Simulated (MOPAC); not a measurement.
# PM7 run of C3H7NSi (SMILES C=C1[SiH2]N1C)

Aim: the vertical ionisation energy of C3H7NSi at PM7, from 2 runs. 

The results are computed with MOPAC 23.2.5.

8 further runs of the same task are left out: 2 that didn't finish, 6 set aside as unsound or not needed.

### Step 1. Starting point

C3H7NSi: 12 atoms, total charge 0, spin state singlet. As SMILES, `C=C1[SiH2]N1C`. The shape was relaxed beforehand at PM7.

Bond lengths: C1–C2 1.327 Å, C2–Si3 1.816 Å, C2–N4 1.402 Å, Si3–N4 1.809 Å, N4–C5 1.463 Å, C1–H6 1.081 Å, C1–H7 1.079 Å, Si3–H8 1.447 Å, Si3–H9 1.445 Å, C5–H10 1.110 Å, C5–H11 1.103 Å, C5–H12 1.107 Å. Some angles: C1–C2–Si3 153.0°, C1–C2–N4 139.8°, Si3–C2–N4 67.0°, C2–Si3–N4 45.5°, C2–N4–Si3 67.5°, C2–N4–C5 122.7°, Si3–N4–C5 132.7°, C2–C1–H6 122.9°, C2–C1–H7 124.1°, C2–Si3–H8 117.3°.

### Step 2. Vibrational wavenumbers at PM7

input.mop

```
PM7 FORCE THERMO CHARGE=0 AUX(PRECISION=9) THREADS=1
frequencies of C3H7NSi

C      0.374664 1     0.739749 1     1.827178 1
C      0.138551 1    -0.111709 1     0.836940 1
Si    -0.386238 1    -1.719543 1     0.175236 1
N      0.345922 1    -0.230550 1    -0.544641 1
C     -0.150980 1     0.753256 1    -1.506701 1
H      0.806127 1     1.717955 1     1.669898 1
H      0.179804 1     0.528119 1     2.866799 1
H     -1.806509 1    -1.993115 1     0.143375 1
H      0.420899 1    -2.916921 1     0.122115 1
H      0.533050 1     1.627449 1    -1.479487 1
H     -1.173483 1     1.127619 1    -1.330986 1
H     -0.101148 1     0.331935 1    -2.528883 1
```

The run is started by

```bash
$ mopac input.mop
```

input.out:

```text
MOPAC v23.2.5
PM7 CALCULATION RESULTS
[...]
           Empirical Formula: C3 H7 N Si  =    12 atoms
      MOLECULAR POINT GROUP   :   C1
[...]
 DIPOLE           X         Y         Z       TOTAL
 POINT-CHG.     0.353    -0.171     1.261     1.321
 HYBRID        -0.259    -0.640     0.303     0.754
 SUM            0.093    -0.811     1.564     1.764
          GRADIENT NORM =   0.10572
[...]
          ZERO POINT ENERGY      55.841 KCAL/MOL
[...]
 FREQUENCY            94.39         C  5 -- H 11         +32.9% (582.2%)      0.0%
[...]
 FREQUENCY           204.57         N  4 -- C  5         +16.1% (259.7%)      0.0%
[...]
 FREQUENCY          2718.59         C  1 -- H  6         +58.8% ( 78.9%)     98.9%
[...]
 FREQUENCY          2737.50         C  1 -- H  7         +44.1% ( 69.6%)     98.6%
[...]
 FREQUENCY          2749.87         C  5 -- H 12         +37.0% ( 58.5%)     96.3%
[...]
 FREQUENCY          3073.26         C  1 -- C  2         +44.6% ( 93.7%)    100.0%
[...]
   TEMP. (K)   PARTITION FUNCTION   H.O.F.    ENTHALPY  HEAT CAPACITY ENTROPY
                                   KCAL/MOL   CAL/MOLE    CAL/K/MOL  CAL/K/MOL
 298.00  VIB.     0.1395D+02                  2314.7763    17.4747    13.0051
         ROT.     0.1249D+06                   888.2803     2.9808    26.3014
         INT.     0.1743D+07                  3203.0566    20.4555    39.3065
         TRA.     0.7600D+27                  1480.4672     4.9680    39.2377
         TOT.                       25.915    4683.5237    25.4235    78.5442
 200.00  VIB.     0.4124D+01                   921.2699    10.9018     7.4219
         ROT.     0.6868D+05                   596.1613     2.9808    25.1127
[...]
           FORCE CONSTANT IN CARTESIAN COORDINATES (Millidynes/A)
    ATOM   CHEMICAL       X               Y               Z
   NUMBER   SYMBOL  FORCE CONSTANT  FORCE CONSTANT  FORCE CONSTANT
      1       C       33.807848        6.160540        2.026039
      2       C       36.987965        3.702399        1.600554
      3      Si        3.987284        4.948666        4.896369
      4       N        5.083898        9.447935        3.200486
      5       C        6.310628        6.640262        6.516336
      6       H        1.912225        3.018097        0.343324
      7       H        2.002061        2.978911        0.351456
      8       H        0.512142        0.694895        2.400028
      9       H        0.825764        0.692473        2.104445
     10       H        1.893469        2.512323        0.945744
[...]
 * JOB ENDED NORMALLY *
[...]
```

Wall time 0.18 s (1 thread of Intel Xeon 6975P-C (Granite Rapids), shared host).

### Step 3. The doublet cation: a single-point energy at PM7

c3h7nsi.mop

```
PM7 DOUBLET 1SCF DISP CHARGE=1 AUX(PRECISION=9) THREADS=1
energy of C3H7NSi

C      0.374664 1     0.739749 1     1.827178 1
C      0.138551 1    -0.111709 1     0.836940 1
Si    -0.386238 1    -1.719543 1     0.175236 1
N      0.345922 1    -0.230550 1    -0.544641 1
C     -0.150980 1     0.753256 1    -1.506701 1
H      0.806127 1     1.717955 1     1.669898 1
H      0.179804 1     0.528119 1     2.866799 1
H     -1.806509 1    -1.993115 1     0.143375 1
H      0.420899 1    -2.916921 1     0.122115 1
H      0.533050 1     1.627449 1    -1.479487 1
H     -1.173483 1     1.127619 1    -1.330986 1
H     -0.101148 1     0.331935 1    -2.528883 1
```

The run is started by

```bash
$ mopac c3h7nsi.mop
```

c3h7nsi.out (excerpt; [...] marks lines left out):

```text
MOPAC v23.2.5
PM7 CALCULATION RESULTS
[...]
           Empirical Formula: C3 H7 N Si  =    12 atoms
      MOLECULAR POINT GROUP   :   C1
[...]
     SCF FIELD WAS ACHIEVED
[...]
                              SUM =        216.28015 KCAL/MOL = FINAL HEAT OF FORMATION
          TOTAL ENERGY            =       -741.47624 EV
          ELECTRONIC ENERGY       =      -2715.13783 EV
          CORE-CORE REPULSION     =       1973.66160 EV
          COSMO AREA              =        135.98 SQUARE ANGSTROMS
          COSMO VOLUME            =        128.51 CUBIC ANGSTROMS
          IONIZATION POTENTIAL    =         15.448638 EV
          ALPHA SOMO LUMO (EV)    =        -15.449 -5.857
          BETA  SOMO LUMO (EV)    =        -16.100 -7.678
          NO. OF ALPHA ELECTRONS  =         14
          NO. OF BETA  ELECTRONS  =         13
          MOLECULAR WEIGHT        =         85.1805         POINT GROUP:  C1
[...]
                             CARTESIAN COORDINATES
   1    C        0.374664000     0.739749000     1.827178000
[...]
              NET ATOMIC CHARGES AND DIPOLE CONTRIBUTIONS
  ATOM NO.   TYPE          CHARGE      No. of ELECS.   s-Pop       p-Pop       d-Pop
    1          C          -0.060222        4.0602     1.12109     2.93913
    2          C          -0.107707        4.1077     1.09717     3.01053
    3         Si           0.341167        3.6588     0.91113     2.57813     0.16957
    4          N          -0.114802        5.1148     1.61726     3.49754
    5          C          -0.306081        4.3061     1.07143     3.23465
    6          H           0.189582        0.8104     0.81042
    7          H           0.199586        0.8004     0.80041
    8          H           0.118647        0.8814     0.88135
    9          H           0.131163        0.8688     0.86884
   10          H           0.203672        0.7963     0.79633
   11          H           0.202977        0.7970     0.79702
   12          H           0.202018        0.7980     0.79798
 DIPOLE           X         Y         Z       TOTAL
 POINT-CHG.    -1.202     0.102     0.469     1.295
 HYBRID         0.419     0.919    -0.268     1.045
 SUM           -0.784     1.021     0.201     1.303
[...]
                    (S**2)  =    0.808224
[...]
 * JOB ENDED NORMALLY *
[...]
```

Run time: 0.04 s. Hardware: 1 thread of Intel Xeon 6975P-C (Granite Rapids), shared host.

### Step 4. Results

At PM7:

| quantity | value |
| --- | --- |
| run 2, PM7: heat of formation | 25.9 kcal/mol |
| run 2, PM7: lowest harmonic wavenumber | 94 cm⁻¹ |
| run 2, PM7: highest harmonic wavenumber | 3073 cm⁻¹ |
| run 2, PM7: zero-point energy | 233.6 kJ/mol |
| doublet cation: total energy | -27.24875 Eh |
| doublet cation: HOMO energy (over α and β) | -15.45 eV |
| doublet cation: LUMO energy (over α and β) | -7.68 eV |
| doublet cation: dispersion energy | -2.23 kJ/mol |
| doublet cation: heat of formation | 216.3 kcal/mol |
| doublet cation: ⟨S²⟩ | 0.808 |
| vertical ionisation energy (to the doublet cation) | 8.255 eV |

What this shows: The vertical ionisation energy comes to 8.26 eV (190 kcal/mol). All 30 modes (run 2, PM7) are real, so the shape is a minimum at this level.
